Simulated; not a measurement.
# C₂H₃CuN+: geometry optimisation

The task: find the minimum of C₂H₃CuN+ nearest to the start.

Method: RKS PBE0-D4/def2-SVPD; program: unnamed code.

## Step 1: Starting geometry

7 atoms, charge 1, spin multiplicity 1.

Atoms are counted from 1 here; the program's logs count them from 0.

Bond lengths: Cu1–N4 1.816 Å, C2–C3 1.443 Å, C2–H5 1.108 Å, C2–H6 1.108 Å, C2–H7 1.108 Å, C3–N4 1.168 Å. Angles: C3–C2–H5 109.8°, C3–C2–H6 109.8°, C3–C2–H7 109.8°, H5–C2–H6 109.2°, H5–C2–H7 109.2°, H6–C2–H7 109.2°, C2–C3–N4 179.9°, Cu1–N4–C3 179.8°.

Geometry (Å):

```xyz
7
C2H3CuN
Cu   -1.0373    0.0022   -3.2122
C     0.3235   -0.0006    0.9995
C    -0.1227    0.0002   -0.3723
N    -0.4828    0.0008   -1.4829
H     1.1379   -0.7412    1.1280
H     0.7004    1.0054    1.2716
H    -0.5191   -0.2667    1.6682
```

## Step 2: Relaxation

File input.yaml:

```yaml
crystal:
  periodic: [false, false, false]
  atoms:
    - { symbol: Cu, position_ang: [-1.037311, 0.002151, -3.212164] }
    - { symbol: C, position_ang: [0.323531, -0.000626, 0.999494] }
    - { symbol: C, position_ang: [-0.12268, 0.000153, -0.372271] }
    - { symbol: "N", position_ang: [-0.482767, 0.000798, -1.482871] }
    - { symbol: H, position_ang: [1.137857, -0.741171, 1.12803] }
    - { symbol: H, position_ang: [0.700376, 1.005358, 1.271569] }
    - { symbol: H, position_ang: [-0.519106, -0.266662, 1.668213] }
total_charge: 1
basis:
  gaussian: { orbitals: def2-SVPD }
hamiltonian:
  xc: pbe0
  dispersion: d4
output:
  forces: true
relax:
  f_tol: 0.003
  max_steps: 120
```

Run with:

```bash
> dft run input.yaml --threads 1 --pin off --max-ram 2560MiB --backend cpu --events-out ev --progress --plain --runs-dir out
```

The program printed, shortened:

```text
Warning: RAYON_NUM_THREADS=1 ignored (pool sized by the plan → 1); use --threads N
[...]
Functional definition: PBE0
[...]
1311 factors; integrals over basis functions are off by at most 3.3e-4 eV
[...]
mean field -48227.32400313 eV, -1772.3214674607 hartree, gradient 8.6e-6 eV, S^2 0.000000; 0 other end points of the search recorded, 0 dependent functions left out
[...]
reference -48227.32405109 eV, -1772.3214692233 hartree; 25, 25 occupied and 93, 93 virtual orbitals, 1311 factors
relax step   1: F+E_penalty+E_count = -48227.41002590 eV  Δ(F+E_penalty+E_count) = +0.000e0 eV  max|allowed force component| = 2.121e0 eV/Å  Δτ_max = 0.0000 Å  (30 SCF iters, accepted)
[...]
relax step   5: F+E_penalty+E_count = -48227.43610259 eV  Δ(F+E_penalty+E_count) = -2.713e-4 eV  max|allowed force component| = 1.177e-2 eV/Å  Δτ_max = 0.0049 Å  (28 SCF iters, accepted)
[...]
relax step   6: F+E_penalty+E_count = -48227.43611241 eV  Δ(F+E_penalty+E_count) = -9.828e-6 eV  max|allowed force component| = 2.996e-4 eV/Å  Δτ_max = 0.0016 Å  (26 SCF iters, accepted)
1311 factors; integrals over basis functions are off by at most 3.2e-4 eV
[...]
mean field -48227.35030544 eV, -1772.3224340530 hartree, gradient 2.2e-5 eV, S^2 0.000000; 1 other end points of the search recorded, 0 dependent functions left out
[...]
reference -48227.35035366 eV, -1772.3224358248 hartree; 25, 25 occupied and 93, 93 virtual orbitals, 1311 factors
Total energy: -48227.43616063 eV, -1772.3255891727 hartree
Atom 0 at    -1.045908     0.002038    -3.230226 Å, force    -0.000174    -0.000007    -0.000106 eV/Å
Atom 1 at     0.324855    -0.000630     1.003197 Å, force     0.000051    -0.000018    -0.000269 eV/Å
Atom 2 at    -0.119221     0.000226    -0.367589 Å, force     0.000047     0.000028    -0.000186 eV/Å
Atom 3 at    -0.474605     0.000914    -1.464912 Å, force     0.000199     0.000001     0.000300 eV/Å
Atom 4 at     1.132326    -0.736495     1.127831 Å, force     0.000003    -0.000035     0.000138 eV/Å
Atom 5 at     0.697420     0.998940     1.269832 Å, force    -0.000032     0.000041     0.000098 eV/Å
Atom 6 at    -0.514966    -0.264991     1.661868 Å, force    -0.000094    -0.000009     0.000027 eV/Å
Dipole moment:     0.040682    -0.000074     0.125190 e Å
```

Run time: 43 s. Hardware: 1 thread of Arm Neoverse V2, shared host; peak memory 0.28 GiB.

Energy and force along the way:

| step | energy from step 1 (eV) | largest force component (eV/Å) |
| --- | --- | --- |
| 1 | 0.0000 | 2.1209 |
| 2 | -0.0211 | 0.3385 |
| 3 | -0.0258 | 0.0775 |
| 4 | -0.0258 | 0.1556 |
| 5 | -0.0261 | 0.0118 |
| 6 | -0.0261 | 0.0003 |

Bonds that changed most:

| bond | before (Å) | after (Å) | change (Å) |
| --- | --- | --- | --- |
| Cu1–N4 | 1.816 | 1.855 | +0.039 |
| C3–N4 | 1.168 | 1.153 | -0.014 |
| C2–H5 | 1.108 | 1.100 | -0.009 |
| C2–H6 | 1.108 | 1.100 | -0.009 |
| C2–H7 | 1.108 | 1.100 | -0.009 |
| C2–C3 | 1.443 | 1.441 | -0.002 |

## Step 3: Outcome

| quantity | value |
| --- | --- |
| energy gained | 0.0261 eV |
| root mean square move | 0.012 Å |

What this shows: Bond lengths: Cu1–N4 1.855 Å, C2–C3 1.441 Å, C2–H5 1.100 Å, C2–H6 1.100 Å, C2–H7 1.100 Å, C3–N4 1.153 Å. Angles: C3–C2–H5 109.5°, C3–C2–H6 109.5°, C3–C2–H7 109.5°, H5–C2–H6 109.4°, H5–C2–H7 109.4°, H6–C2–H7 109.4°, C2–C3–N4 180.0°, Cu1–N4–C3 180.0°. No frequencies were computed here.
